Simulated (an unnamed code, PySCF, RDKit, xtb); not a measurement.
# C5H10FN: ranking a sample of isomers, part 2 of 3

Which of a sample of isomers of C5H10FN is the most stable in the gas at 298.15 K, and what are its properties? The sample is small against all isomers, and the most stable one of this formula need not be in it.

xtb, the unnamed code and PySCF; isolated molecules. Earlier steps stand in the parts before.

## Step 6: The relaxed candidates

```csv
label,spin,r2SCAN-D4/def2-SVP (kcal/mol),"r2SCAN-D4/def2-SVP, relaxed (kcal/mol)",time
c160a,singlet,0.0,0.0,38 s
c264a,singlet,2.6,3.7,31 s
c298b,singlet,8.4,9.8,26 s
c329b,singlet,9.9,10.8,79 s
c208c,singlet,11.4,12.4,24 s
c421b,singlet,12.5,13.2,22 s
```

c160a: Some bond lengths: C1–C2 1.531 Å, C2–C3 1.541 Å, C3–C4 1.550 Å, C1–C5 1.531 Å, C4–C5 1.529 Å, C5–F6 1.396 Å, C1–N7 1.458 Å, N7–H8 1.020 Å, N7–H9 1.020 Å, C1–H10 1.111 Å, C2–H11 1.102 Å, C2–H12 1.103 Å, C3–H13 1.101 Å, C3–H14 1.100 Å, C4–H15 1.101 Å, C4–H16 1.100 Å. Some angles: C1–C2–C3 104.1°, C2–C1–C5 101.2°, C2–C1–N7 110.0°, C5–C1–N7 108.0°, C2–C3–C4 105.0°, C3–C4–C5 105.8°, C1–C5–C4 105.0°, C1–C5–F6 107.6°, C4–C5–F6 109.5°, C1–C2–H11 108.1°.

c264a: Some bond lengths: C1–C2 1.525 Å, C3–C4 1.526 Å, C2–C5 1.538 Å, C4–C5 1.520 Å, C5–F6 1.397 Å, C2–N7 1.474 Å, C3–N7 1.459 Å, C1–H8 1.101 Å, C1–H9 1.102 Å, C1–H10 1.102 Å, C2–H11 1.108 Å, N7–H12 1.017 Å, C3–H13 1.103 Å, C3–H14 1.112 Å, C4–H15 1.100 Å, C4–H16 1.103 Å. Some angles: C1–C2–C5 113.4°, C1–C2–N7 111.2°, C5–C2–N7 104.1°, C3–C4–C5 101.3°, C4–C3–N7 101.6°, C2–C5–C4 104.3°, C2–C5–F6 108.9°, C4–C5–F6 108.0°, C2–N7–C3 109.5°, C1–C2–H11 109.4°.

c298b: Some bond lengths: C1–C2 1.511 Å, C2–C3 1.554 Å, C3–C4 1.536 Å, C2–C5 1.543 Å, C1–F6 1.386 Å, C4–N7 1.454 Å, C5–N7 1.454 Å, C1–H8 1.105 Å, C1–H9 1.107 Å, C2–H10 1.103 Å, C3–H11 1.100 Å, C3–H12 1.103 Å, C4–H13 1.102 Å, C4–H14 1.116 Å, N7–H15 1.019 Å, C5–H16 1.117 Å. Some angles: C1–C2–C3 112.7°, C1–C2–C5 112.5°, C3–C2–C5 104.1°, C2–C1–F6 109.9°, C2–C3–C4 104.1°, C3–C4–N7 102.3°, C2–C5–N7 102.9°, C4–N7–C5 104.8°, C1–C2–H10 108.2°, C3–C2–H10 110.0°.

c329b: Bond lengths: C1–C2 1.530 Å, C2–C3 1.515 Å, C3–C4 1.507 Å, C4–C5 1.513 Å, C5–F6 1.387 Å, C3–N7 1.278 Å, C1–H8 1.101 Å, C1–H9 1.101 Å, C1–H10 1.102 Å, C2–H11 1.107 Å, C2–H12 1.104 Å, N7–H13 1.028 Å, C4–H14 1.106 Å, C4–H15 1.106 Å, C5–H16 1.103 Å, C5–H17 1.101 Å. Some angles: C1–C2–C3 114.6°, C2–C3–C4 116.7°, C2–C3–N7 125.1°, C4–C3–N7 118.2°, C3–C4–C5 113.5°, C4–C5–F6 108.8°, C1–C2–H11 109.1°, C1–C2–H12 110.3°, C3–C2–H11 107.8°, C3–C2–H12 108.2°.

## Step 7: Vibrations and thermal terms

The lowest few in one piece go on as finalists (c208c, c421b drop out). In this search the thermal terms come from GFN2-xTB at its own nearest minimum. The first, c160a:

start.xyz reads:

```xyz
17
c160a
C     -0.721192    -0.195761    -0.336396
C     -2.068981     0.525055    -0.240297
C     -1.704712     2.017741    -0.354196
C     -0.265602     2.123551     0.212933
C      0.153812     0.692902     0.550978
F     -0.170772     0.414371     1.879993
N     -0.208704    -0.117071    -1.698619
H      0.670282    -0.629530    -1.776401
H     -0.858625    -0.570613    -2.340711
H     -0.768008    -1.221435     0.088691
H     -2.504847     0.306564     0.747578
H     -2.788053     0.186715    -1.004947
H     -2.420305     2.656777     0.185555
H     -1.716614     2.331305    -1.408526
H     -0.200464     2.734560     1.126477
H      0.425122     2.552657    -0.527468
H      1.235802     0.502206     0.430599
```

Launch:

```sh
$ xtb start.xyz --gfn 2 --ohess tight
```

Log, cut to the lines that bear on the results:

```text
[...]
         ::                     SUMMARY                     ::
         :::::::::::::::::::::::::::::::::::::::::::::::::::::
         :: total energy             -23.463877201151 Eh    ::
         :: gradient norm              0.000088594569 Eh/a0 ::
         :: HOMO-LUMO gap             10.377950367578 eV    ::
         ::.................................................::
         :: SCC energy               -23.717651085326 Eh    ::
         :: -> isotropic ES            0.026744415971 Eh    ::
         :: -> anisotropic ES          0.002538669930 Eh    ::
         :: -> anisotropic XC          0.008174994227 Eh    ::
         :: -> dispersion             -0.010641892550 Eh    ::
         :: repulsion energy           0.253773884176 Eh    ::
         :: add. restraining           0.000000000000 Eh    ::
         :: total charge               0.000000000000 e     ::
         :::::::::::::::::::::::::::::::::::::::::::::::::::::
[...]
          | TOTAL ENERGY              -23.463877201151 Eh   |
          | TOTAL ENTHALPY            -23.308821091675 Eh   |
          | TOTAL FREE ENERGY         -23.347751393308 Eh   |
          | GRADIENT NORM               0.000088604966 Eh/α |
[...]
```

## Step 8: Thermal terms of the finalists

As xtb prints them, at 298.15 K, with its own treatment of low modes:

```csv
label,SMILES,spin,lowest mode (cm⁻¹),zero-point (kcal/mol),G − E (kcal/mol)
c160a,N[C@@H]1CCC[C@H]1F,singlet,34,92.3,72.9
c264a,C[C@@H]1NCC[C@H]1F,singlet,39,91.8,72.3
c298b,FC[C@@H]1CCNC1,singlet,25,92.1,72.3
c329b,CCC(=N)CCF,singlet,29,90.1,68.9
```

## Step 9: Last filter: a higher level

Single points at CCSD(T)/def2-SVP + MP2/def2-TZVPP - MP2/def2-SVP on the refined geometries decide the order.

c160a, CCSD(T)/def2-SVP:

input.yaml reads:

```yaml
basis:
  gaussian: {orbitals: def2-SVP}
crystal:
  periodic: [false, false, false]
  atoms:
    - {symbol: C, position_ang: [-0.721192, -0.195761, -0.336396]}
    - {symbol: C, position_ang: [-2.068981, 0.525055, -0.240297]}
    - {symbol: C, position_ang: [-1.704712, 2.017741, -0.354196]}
    - {symbol: C, position_ang: [-0.265602, 2.123551, 0.212933]}
    - {symbol: C, position_ang: [0.153812, 0.692902, 0.550978]}
    - {symbol: F, position_ang: [-0.170772, 0.414371, 1.879993]}
    - {symbol: "N", position_ang: [-0.208704, -0.117071, -1.698619]}
    - {symbol: H, position_ang: [0.670282, -0.629530, -1.776401]}
    - {symbol: H, position_ang: [-0.858625, -0.570613, -2.340711]}
    - {symbol: H, position_ang: [-0.768008, -1.221435, 0.088691]}
    - {symbol: H, position_ang: [-2.504847, 0.306564, 0.747578]}
    - {symbol: H, position_ang: [-2.788053, 0.186715, -1.004947]}
    - {symbol: H, position_ang: [-2.420305, 2.656777, 0.185555]}
    - {symbol: H, position_ang: [-1.716614, 2.331305, -1.408526]}
    - {symbol: H, position_ang: [-0.200464, 2.734560, 1.126477]}
    - {symbol: H, position_ang: [0.425122, 2.552657, -0.527468]}
    - {symbol: H, position_ang: [1.235802, 0.502206, 0.430599]}
correlation: {method: ccsd_t, frozen_orbitals: {F: 1, H: 0, "N": 1, C: 1}}
```

Launch:

```sh
$ dft run input.yaml --threads 4 --pin off --max-ram 7830MiB --events-out events.jsonl --progress --plain --runs-dir runs
```

Log, cut to the lines that bear on the results:

```text
Warning: RAYON_NUM_THREADS=4 ignored (pool sized by the plan → 4); use --threads N
Functional definition: HF
  name "HF"
[...]
1521 factors; integrals over basis functions are off by at most 1.4e-3 eV
[...]
mean field -9490.87502420 eV, -348.7832239931 hartree, gradient 1.1e-6 eV, S^2 0.000000; 0 other end points of the search recorded, 0 dependent functions left out
7 core orbitals not correlated: weight in the atoms' cores, before any rotation towards them, 1.000 or more for the frozen orbitals, at most 0.000 for the correlated occupied ones
reference -9490.87502420 eV, -348.7832239931 hartree; 21, 21 occupied and 120, 120 virtual orbitals, 1521 factors
second order -28.68879358 eV of doubles, -0.00000000 eV of singles
cycle   1  -29.69151065 eV  change    -1.0e0 eV  update   1.0e-1
[...]
cycle   8  -30.51748536 eV  change    4.2e-5 eV  update   3.4e-5
perturbative correction -0.88813807 eV, -0.0326384721 hartree
Total energy: -9522.28064763 eV, -349.9373593667 hartree
```

It took 40 s on 4 threads of Arm Neoverse V1, shared host; peak memory 1.5 GiB.

## Step 10: c160a at MP2/def2-TZVPP

input.yaml reads:

```yaml
crystal:
  periodic: [false, false, false]
  atoms:
    - symbol: C
      position_ang: [-0.721192, -0.195761, -0.336396]
    - symbol: C
      position_ang: [-2.068981, 0.525055, -0.240297]
    - symbol: C
      position_ang: [-1.704712, 2.017741, -0.354196]
    - symbol: C
      position_ang: [-0.265602, 2.123551, 0.212933]
    - symbol: C
      position_ang: [0.153812, 0.692902, 0.550978]
    - symbol: F
      position_ang: [-0.170772, 0.414371, 1.879993]
    - symbol: "N"
      position_ang: [-0.208704, -0.117071, -1.698619]
    - symbol: H
      position_ang: [0.670282, -0.629530, -1.776401]
    - symbol: H
      position_ang: [-0.858625, -0.570613, -2.340711]
    - symbol: H
      position_ang: [-0.768008, -1.221435, 0.088691]
    - symbol: H
      position_ang: [-2.504847, 0.306564, 0.747578]
    - symbol: H
      position_ang: [-2.788053, 0.186715, -1.004947]
    - symbol: H
      position_ang: [-2.420305, 2.656777, 0.185555]
    - symbol: H
      position_ang: [-1.716614, 2.331305, -1.408526]
    - symbol: H
      position_ang: [-0.200464, 2.734560, 1.126477]
    - symbol: H
      position_ang: [0.425122, 2.552657, -0.527468]
    - symbol: H
      position_ang: [1.235802, 0.502206, 0.430599]
basis:
  gaussian: {orbitals: def2-TZVPP}
correlation: {method: mp2, frozen_orbitals: {F: 1, H: 0, "N": 1, C: 1}}
```

Launch:

```sh
$ dft run input.yaml --threads 4 --pin off --max-ram 7830MiB --events-out events.jsonl --progress --plain --runs-dir runs
```

Log, cut to the lines that bear on the results:

```text
Warning: RAYON_NUM_THREADS=4 ignored (pool sized by the plan → 4); use --threads N
[... 2 set-up lines as earlier in the session ...]
[...]
2129 factors; integrals over basis functions are off by at most 9.7e-4 eV
[...]
mean field -9501.76102017 eV, -349.1832769661 hartree, gradient 2.1e-6 eV, S^2 0.000000; 0 other end points of the search recorded, 0 dependent functions left out
7 core orbitals not correlated: weight in the atoms' cores, before any rotation towards them, 1.000 or more for the frozen orbitals, at most 0.000 for the correlated occupied ones
reference -9501.76102017 eV, -349.1832769661 hartree; 21, 21 occupied and 329, 329 virtual orbitals, 2129 factors
second order -35.77487748 eV of doubles, -0.00000000 eV of singles
Total energy: -9537.53589765 eV, -350.4979794645 hartree
```

Run time: 11 s. Hardware: 4 threads of Arm Neoverse V1, shared host; peak memory 1.4 GiB.

## Step 11: c264a at CCSD(T)/def2-SVP

input.yaml reads:

```yaml
basis:
  gaussian: {orbitals: def2-SVP}
crystal:
  periodic: [false, false, false]
  atoms:
    - {symbol: C, position_ang: [-2.188704, -0.104633, 0.851735]}
    - {symbol: C, position_ang: [-1.580661, 0.552649, -0.382730]}
    - {symbol: C, position_ang: [0.677120, 0.660568, -1.175691]}
    - {symbol: C, position_ang: [0.518044, 1.705464, -0.075508]}
    - {symbol: C, position_ang: [-0.982763, 1.941479, -0.103722]}
    - {symbol: F, position_ang: [-1.267588, 2.781885, -1.183131]}
    - {symbol: N, position_ang: [-0.443794, -0.231138, -0.897098]}
    - {symbol: H, position_ang: [-2.502920, -1.133493, 0.618453]}
    - {symbol: H, position_ang: [-3.068747, 0.450842, 1.215179]}
    - {symbol: H, position_ang: [-1.443991, -0.165747, 1.661727]}
    - {symbol: H, position_ang: [-2.371349, 0.706164, -1.144316]}
    - {symbol: H, position_ang: [-0.696976, -0.817765, -1.687738]}
    - {symbol: H, position_ang: [1.638375, 0.121979, -1.122806]}
    - {symbol: H, position_ang: [0.622312, 1.163367, -2.165581]}
    - {symbol: H, position_ang: [1.080238, 2.636177, -0.240578]}
    - {symbol: H, position_ang: [0.806972, 1.278323, 0.899376]}
    - {symbol: H, position_ang: [-1.393454, 2.420531, 0.801646]}
magnetization: {spin_polarized: false}
correlation: {method: ccsd_t, frozen_orbitals: {F: 1, H: 0, "N": 1, C: 1}}
```

Launch:

```sh
$ dft run input.yaml --threads 4 --pin off --max-ram 7830MiB --events-out events.jsonl --progress --plain --runs-dir runs
```

Log, cut to the lines that bear on the results:

```text
Warning: RAYON_NUM_THREADS=4 ignored (pool sized by the plan → 4); use --threads N
[... 2 set-up lines as earlier in the session ...]
[...]
1524 factors; integrals over basis functions are off by at most 1.2e-3 eV
[...]
mean field -9490.73881514 eV, -348.7782184026 hartree, gradient 2.0e-6 eV, S^2 0.000000; 0 other end points of the search recorded, 0 dependent functions left out
7 core orbitals not correlated: weight in the atoms' cores, before any rotation towards them, 1.000 or more for the frozen orbitals, at most 0.000 for the correlated occupied ones
reference -9490.73881514 eV, -348.7782184026 hartree; 21, 21 occupied and 120, 120 virtual orbitals, 1524 factors
second order -28.60255361 eV of doubles, -0.00000000 eV of singles
cycle   1  -29.61711983 eV  change    -1.0e0 eV  update   1.1e-1
[...]
cycle   9  -30.45704995 eV  change    1.3e-7 eV  update   1.7e-5
perturbative correction -0.88819766 eV, -0.0326406621 hartree
Total energy: -9522.08406276 eV, -349.9301350059 hartree
```

Wall time 41 s (4 threads of Arm Neoverse V1, shared host); peak memory 1.5 GiB.

## Step 12: The ranking

Energies in kcal/mol from c160a; G adds the thermal terms to the CCSD(T)/def2-SVP + MP2/def2-TZVPP - MP2/def2-SVP energy. The columns left of the relaxed level are at the tight-binding geometries.

```
label              SMILES     spin  GFN2-xTB  HF/STO-3G  r2SCAN-D4/def2-SVP  r2SCAN-D4/def2-SVP, relaxed  HF/def2-SVP  MP2/def2-SVP  CCSD(T)/def2-SVP + MP2/def2-TZVPP - MP2/def2-SVP    G  share at equilibrium     T1
c160a  N[C@@H]1CCC[C@H]1F  singlet       0.0        0.0                 0.0                          0.0          0.0           0.0                                               0.0  0.0                99.9 %  0.009
c264a  C[C@@H]1NCC[C@H]1F  singlet      -1.9       -0.9                 2.6                          3.7          3.1           5.1                                               5.2  4.6               < 0.1 %  0.009
c329b          CCC(=N)CCF  singlet      16.5       32.8                 9.9                         10.8          6.7          10.8                                               9.7  5.8               < 0.1 %  0.010
c298b      FC[C@@H]1CCNC1  singlet       2.5        4.0                 8.4                          9.8          8.3          10.7                                               9.9  9.4               < 0.1 %  0.009
```

Lowest found: c160a, `N[C@@H]1CCC[C@H]1F`, a singlet. Some bond lengths: C1–C2 1.531 Å, C2–C3 1.541 Å, C3–C4 1.550 Å, C1–C5 1.531 Å, C4–C5 1.529 Å, C5–F6 1.396 Å, C1–N7 1.458 Å, N7–H8 1.020 Å, N7–H9 1.020 Å, C1–H10 1.111 Å, C2–H11 1.102 Å, C2–H12 1.103 Å, C3–H13 1.101 Å, C3–H14 1.100 Å, C4–H15 1.101 Å, C4–H16 1.100 Å. Some angles: C1–C2–C3 104.1°, C2–C1–C5 101.2°, C2–C1–N7 110.0°, C5–C1–N7 108.0°, C2–C3–C4 105.0°, C3–C4–C5 105.8°, C1–C5–C4 105.0°, C1–C5–F6 107.6°, C4–C5–F6 109.5°, C1–C2–H11 108.1°.

```xyz
17

C    -0.7212   -0.1958   -0.3364
C    -2.0690    0.5251   -0.2403
C    -1.7047    2.0177   -0.3542
C    -0.2656    2.1236    0.2129
C     0.1538    0.6929    0.5510
F    -0.1708    0.4144    1.8800
N    -0.2087   -0.1171   -1.6986
H     0.6703   -0.6295   -1.7764
H    -0.8586   -0.5706   -2.3407
H    -0.7680   -1.2214    0.0887
H    -2.5048    0.3066    0.7476
H    -2.7881    0.1867   -1.0049
H    -2.4203    2.6568    0.1856
H    -1.7166    2.3313   -1.4085
H    -0.2005    2.7346    1.1265
H     0.4251    2.5527   -0.5275
H     1.2358    0.5022    0.4306
```

## Step 13: Density, orbitals and dipole (PBE0/def2-SVPD)

input.yaml reads:

```yaml
crystal:
  periodic: [false, false, false]
  atoms:
    - {symbol: C, position_ang: [-0.721192, -0.195761, -0.336396]}
    - {symbol: C, position_ang: [-2.068981, 0.525055, -0.240297]}
    - {symbol: C, position_ang: [-1.704712, 2.017741, -0.354196]}
    - {symbol: C, position_ang: [-0.265602, 2.123551, 0.212933]}
    - {symbol: C, position_ang: [0.153812, 0.692902, 0.550978]}
    - {symbol: F, position_ang: [-0.170772, 0.414371, 1.879993]}
    - {symbol: N, position_ang: [-0.208704, -0.117071, -1.698619]}
    - {symbol: H, position_ang: [0.670282, -0.629530, -1.776401]}
    - {symbol: H, position_ang: [-0.858625, -0.570613, -2.340711]}
    - {symbol: H, position_ang: [-0.768008, -1.221435, 0.088691]}
    - {symbol: H, position_ang: [-2.504847, 0.306564, 0.747578]}
    - {symbol: H, position_ang: [-2.788053, 0.186715, -1.004947]}
    - {symbol: H, position_ang: [-2.420305, 2.656777, 0.185555]}
    - {symbol: H, position_ang: [-1.716614, 2.331305, -1.408526]}
    - {symbol: H, position_ang: [-0.200464, 2.734560, 1.126477]}
    - {symbol: H, position_ang: [0.425122, 2.552657, -0.527468]}
    - {symbol: H, position_ang: [1.235802, 0.502206, 0.430599]}
basis:
  gaussian:
    orbitals: def2-SVPD
total_charge: 0
output:
  forces: true
  orbitals: {seedname: orbitals}
hamiltonian:
  xc: pbe0
```

Launch:

```sh
$ dft run input.yaml --threads 4 --pin off --max-ram 7830MiB --events-out events.jsonl --progress --plain --runs-dir runs
```

Log, cut to the lines that bear on the results:

```text
Warning: RAYON_NUM_THREADS=4 ignored (pool sized by the plan → 4); use --threads N
Functional definition: PBE0
  name "PBE0"
[...]
1845 factors; their error is unknown
[...]
mean field -9538.21393336 eV, -350.5228968173 hartree, gradient 3.8e-5 eV, S^2 0.000000; 0 other end points of the search recorded, 0 dependent functions left out
[...]
reference -9538.21397155 eV, -350.5228982209 hartree; 28, 28 occupied and 195, 195 virtual orbitals, 1845 factors
[...]
Atom 12 at    -2.420305     2.656777     0.185555 Å, force     0.079145    -0.061550    -0.043413 eV/Å
Atom 13 at    -1.716614     2.331305    -1.408526 Å, force    -0.006018    -0.011186     0.092752 eV/Å
Atom 14 at    -0.200464     2.734560     1.126477 Å, force    -0.019322    -0.026861    -0.102767 eV/Å
Atom 15 at     0.425122     2.552657    -0.527468 Å, force    -0.049100    -0.037444     0.073971 eV/Å
Atom 16 at     1.235802     0.502206     0.430599 Å, force    -0.157146     0.021796     0.062220 eV/Å
Dipole moment:     0.010161    -0.159864    -0.364639 e Å
```

It took 6 s on 4 threads of Arm Neoverse V1, shared host; peak memory 0.74 GiB.

## Step 14: Electronic excitations (TD-PBE0/def2-SVPD)

An in-house driver calls PySCF's response routines at TD-PBE0/def2-SVPD; it has no typed input.

Log:

```text
coarse grid: 13784 points
cycle   1  E = -350.4125637019  dE =  6.758e-01  |g| = 5.376e-01  |ddm| = 5.922e+00
cycle   2  E = -350.3735164075  dE =  3.905e-02  |g| = 7.256e-01  |ddm| = 2.468e+00
cycle   3  E = -350.4748333340  dE = -1.013e-01  |g| = 4.970e-02  |ddm| = 1.349e+00
cycle   4  E = -350.4751273731  dE = -2.940e-04  |g| = 2.887e-02  |ddm| = 9.991e-02
cycle   5  E = -350.4752959843  dE = -1.686e-04  |g| = 6.544e-03  |ddm| = 5.386e-02
cycle   6  E = -350.4753045038  dE = -8.519e-06  |g| = 1.741e-03  |ddm| = 1.498e-02
final grid: 132360 points
cycle   7  E = -350.5229354815  dE = -5.052e-05  |g| = 1.065e-02  |ddm| = 1.977e-01
cycle   8  E = -350.5229090195  dE =  2.646e-05  |g| = 1.555e-02  |ddm| = 5.042e-02
cycle   9  E = -350.5229616789  dE = -5.266e-05  |g| = 9.688e-04  |ddm| = 2.837e-02
cycle  10  E = -350.5229618422  dE = -1.632e-07  |g| = 3.578e-04  |ddm| = 1.874e-03
cycle  11  E = -350.5229618649  dE = -2.273e-08  |g| = 6.205e-05  |ddm| = 7.104e-04
cycle  12  E = -350.5229618657  dE = -7.634e-10  |g| = 2.105e-05  |ddm| = 2.267e-04
converged SCF energy = -350.5229618657

Static polarisability (au): isotropic 67.118, principal 64.430 67.509 69.415

Singlet excitations
state   eV       nm        f      main configurations
  1   6.4762    191.4   0.00987   H->L 0.94
  2   7.4671    166.0   0.00124   H->L+1 0.68, H->L+2 0.25
  3   7.5972    163.2   0.00061   H->L+2 0.58, H->L+1 0.21, H->L+4 0.09
  4   7.7913    159.1   0.05257   H->L+3 0.88
  5   8.1034    153.0   0.00114   H->L+4 0.74
  6   8.2873    149.6   0.00365   H->L+5 0.81, H->L+4 0.11
  7   8.4963    145.9   0.01087   H-1->L 0.93
  8   8.5376    145.2   0.01537   H-2->L 0.96

Triplet excitations (Tamm-Dancoff, eV): 6.1744 7.3132 7.4506
```

The roots found:

| excited state | energy (eV) | strength |
| --- | --- | --- |
| 1 | 6.476 | 0.0099 |
| 2 | 7.467 | 0.0012 |
| 3 | 7.597 | 0.0006 |
| 4 | 7.791 | 0.0526 |
| 5 | 8.103 | 0.0011 |
| 6 | 8.287 | 0.0037 |
| 7 | 8.496 | 0.0109 |
| 8 | 8.538 | 0.0154 |

(Part 2 of 3 ends here.)
